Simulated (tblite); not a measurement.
**CH2FOSb (SMILES [F][Sb]1[CH2][O]1) at GFN1-xTB**

What is the energy difference between two shapes of CH2FOSb at GFN1-xTB? The job is set up through a Python script.

The calculation is run with tblite 0.8.0.

30 further runs of the same task are left out: 30 set aside as unsound or not needed.

## (1) The system as given

The species is CH2FOSb (6 atoms), meant as a singlet with charge 0. As SMILES, `[F][Sb]1[CH2][O]1`. The shape was relaxed beforehand at GFN1-xTB.

Bond lengths: F1–Sb2 1.971 Å, Sb2–C3 2.124 Å, Sb2–O4 2.013 Å, C3–O4 1.393 Å, C3–H5 1.088 Å, C3–H6 1.088 Å. Angles: F1–Sb2–C3 93.0°, F1–Sb2–O4 96.0°, C3–Sb2–O4 39.2°, Sb2–C3–O4 66.1°, Sb2–O4–C3 74.7°, Sb2–C3–H5 117.6°, Sb2–C3–H6 121.7°, O4–C3–H5 114.9°, O4–C3–H6 114.8°, H5–C3–H6 113.3°.

## (2) The harmonic vibrations at GFN1-xTB

input.xyz

```xyz
6

F     -1.160074    -1.760489     0.896603
Sb     0.305123    -1.442397    -0.383187
C      0.329534     0.647576    -0.006421
O     -0.428134     0.282633    -1.117225
H     -0.247537     1.013789     0.840562
H      1.201088     1.258887    -0.230332
```

script.py

```python
import json
import numpy as np
from tblite.interface import Calculator
from tblite.interface import symbols_to_numbers
from ase.data import atomic_masses

symbols = list(map(str, np.loadtxt("input.xyz", skiprows=2, usecols=0, dtype=str, ndmin=1)))
numbers = np.array(symbols_to_numbers(symbols))
positions = np.loadtxt("input.xyz", skiprows=2, usecols=(1, 2, 3), ndmin=2) / 0.5291772

calculator = Calculator("GFN1-xTB", numbers, positions, charge=0, uhf=0)
calculator.set("verbosity", 0)
calculator.set("accuracy", 0.01)
sp = calculator.singlepoint()
h = 0.005  # bohr
n = positions.size
H, D = np.zeros((n, n)), np.zeros((n, 3))
for a in range(n):
    g, d = [], []
    for sign in (1, -1):
        x = positions.ravel().copy()
        x[a] += sign * h
        calculator.update(x.reshape(-1, 3))
        y = calculator.singlepoint()
        g.append(y.get('gradient').ravel())
        d.append(y.get('dipole'))
    H[a], D[a] = (g[0] - g[1]) / (2 * h), (d[0] - d[1]) / (2 * h)
mass = np.repeat(atomic_masses[numbers], 3)
H = (H + H.T) / 2 / np.sqrt(np.outer(mass, mass))
# project out translations and rotations
com = positions - atomic_masses[numbers] @ positions / atomic_masses[numbers].sum()
T = [np.tile(v, len(numbers)) for v in np.eye(3)] + [np.cross(com, v).ravel() for v in np.eye(3)]
U, sv, _ = np.linalg.svd((np.array(T) * np.sqrt(mass)).T)
Q = U[:, (sv > 1e-3 * sv.max()).sum():]
w, V = np.linalg.eigh(Q.T @ H @ Q)
freq = np.sign(w) * np.sqrt(np.abs(w)) * 5140.487
inten = (((Q @ V).T / np.sqrt(mass)) @ D) ** 2
inten = inten.sum(axis=1) * 974.88
print(f"E = {sp.get('energy'):.8f} Eh, max gradient {np.abs(sp.get('gradient')).max():.2e} Eh/bohr")
print("mode   frequency/cm^-1   IR/(km/mol)")
for i, (v, s) in enumerate(zip(freq, inten), 1):
    print(f"{i:4d} {v:14.2f} {s:14.3f}")
zpe = freq[freq > 0].sum() / 2 / 219474.63
print(f"imaginary modes: {(freq < -10).sum()}, zero-point energy {zpe:.6f} Eh = {zpe * 2625.4996:.4f} kJ/mol")
out = {k: np.asarray(sp.get(k)).tolist() for k in ("energy", "gradient", "charges", "dipole", "orbital-energies", "orbital-occupations")}
out.update(symbols=symbols, positions=(positions * 0.529177210903).tolist(), frequencies=freq.tolist(), intensities=inten.tolist(), zpe=zpe)
json.dump(out, open("results.json", "w"))
```

Run with:

```console
python script.py
```

The log of the run:

```text
E = -15.53653361 Eh, max gradient 1.72e-05 Eh/bohr
mode   frequency/cm^-1   IR/(km/mol)
   1         161.73          8.251
   2         214.13         19.227
   3         466.21         42.580
   4         473.81         64.956
   5         609.86         65.706
   6         686.70         14.765
   7         962.79        142.539
   8        1120.37         62.868
   9        1164.23         10.242
  10        1427.51          1.183
  11        3018.27         48.289
  12        3050.20         30.445
imaginary modes: 0, zero-point energy 0.030427 Eh = 79.8854 kJ/mol
```

It took 0.53 s on 1 thread of Intel Xeon at 2.70GHz, shared host.

## (3) The distorted shape: energy and forces at GFN1-xTB

run.py

```python
"""GFN1-xTB energy and gradient"""
import json
import numpy as np
from tblite.interface import Calculator

symbols = ["F", "Sb", "C", "O", "H", "H"]
numbers = np.array([9, 51, 6, 8, 1, 1])
positions = np.array([
    [-1.386054, -1.711078, 1.117848],
    [0.342050, -1.435320, -0.429120],
    [0.313320, 0.648480, -0.007960],
    [-0.420950, 0.261440, -1.106530],
    [-0.267040, 0.957340, 0.851970],
    [1.193270, 1.243170, -0.224430],
]) / 0.529177210903  # angstrom to bohr

calc = Calculator("GFN1-xTB", numbers, positions, charge=0, uhf=0)
calc.set("verbosity", 0)
calc.set("accuracy", 0.1)
calc.add("spin-polarization", 1.0)
sp = calc.singlepoint()

print(f"Total energy: {sp.get('energy') * 27.211386:.8f} eV")
eps = np.atleast_2d(sp.get("orbital-energies")) * 27.211386
occ = np.atleast_2d(sp.get("orbital-occupations"))
filled = occ.sum(axis=0) if eps.shape[0] == 1 else occ[0]
homo = np.nonzero(filled > 0.5)[0].max()
print(f"HOMO {eps[0, homo]:.4f} eV")
if homo + 1 < eps.shape[1]:
    print(f"LUMO {eps[0, homo + 1]:.4f} eV, gap {eps[0, homo + 1] - eps[0, homo]:.4f} eV")
mu = sp.get("dipole") * 2.541746
print(f"dipole: {np.linalg.norm(mu):.4f} D, components " + " ".join(f"{c:.4f}" for c in mu))
q = sp.get("charges")
g = sp.get("gradient")
print("atom     charge      dE/dx        dE/dy        dE/dz   (Eh/bohr)")
for i, s in enumerate(symbols):
    print(f"{s:<2}{i + 1:<3} {q[i]:9.4f} {g[i, 0]:12.7f} {g[i, 1]:12.7f} {g[i, 2]:12.7f}")
print(f"gradient norm {np.linalg.norm(g):.6f} Eh/bohr")
out = {k: np.asarray(sp.get(k)).tolist() for k in ("energy", "gradient", "charges", "dipole", "orbital-energies", "orbital-occupations")}
out.update(symbols=symbols, positions=(positions * 0.529177210903).tolist())
json.dump(out, open("results.json", "w"))
```

Run with:

```console
python run.py
```

The log of the run:

```text
Total energy: -422.13251995 eV
HOMO -12.0733 eV
LUMO -9.1086 eV, gap 2.9648 eV
dipole: 6.5271 D, components 6.3491 -0.6512 -1.3663
atom     charge      dE/dx        dE/dy        dE/dz   (Eh/bohr)
F 1     -0.3747   -0.0412644   -0.0047703    0.0357218
Sb2      0.5481    0.0403067    0.0109822   -0.0395179
C 3      0.1768   -0.0046448    0.0040886   -0.0034070
O 4     -0.4367    0.0055072   -0.0045957    0.0099870
H 5      0.0560    0.0007074   -0.0029589   -0.0019738
H 6      0.0305   -0.0006121   -0.0027459   -0.0008102
gradient norm 0.080816 Eh/bohr
```

Wall time 0.17 s (1 thread of Intel Xeon at 2.70GHz, shared host).

## (4) Summary of results

Level: GFN1-xTB.

```
                                 quantity         value
                first shape: total energy  -15.53653 Eh
               first shape: dipole moment        5.36 D
                 first shape: HOMO energy     -11.80 eV
                 first shape: LUMO energy      -7.81 eV
               first shape: HOMO–LUMO gap       3.99 eV
    first shape: largest force on an atom    0.001 eV/Å
  first shape: lowest harmonic wavenumber      162 cm⁻¹
 first shape: highest harmonic wavenumber     3050 cm⁻¹
           first shape: zero-point energy   79.9 kJ/mol
            distorted shape: total energy  -15.51308 Eh
           distorted shape: dipole moment        6.53 D
             distorted shape: HOMO energy     -12.07 eV
             distorted shape: LUMO energy      -9.11 eV
           distorted shape: HOMO–LUMO gap       2.96 eV
distorted shape: largest force on an atom    2.957 eV/Å
   energy change with the atoms displaced      0.638 eV
```

What this shows: With the atoms displaced the energy rises by 0.64 eV (61.6 kJ/mol). All 12 modes (first shape) are real, so the shape is a minimum at this level.
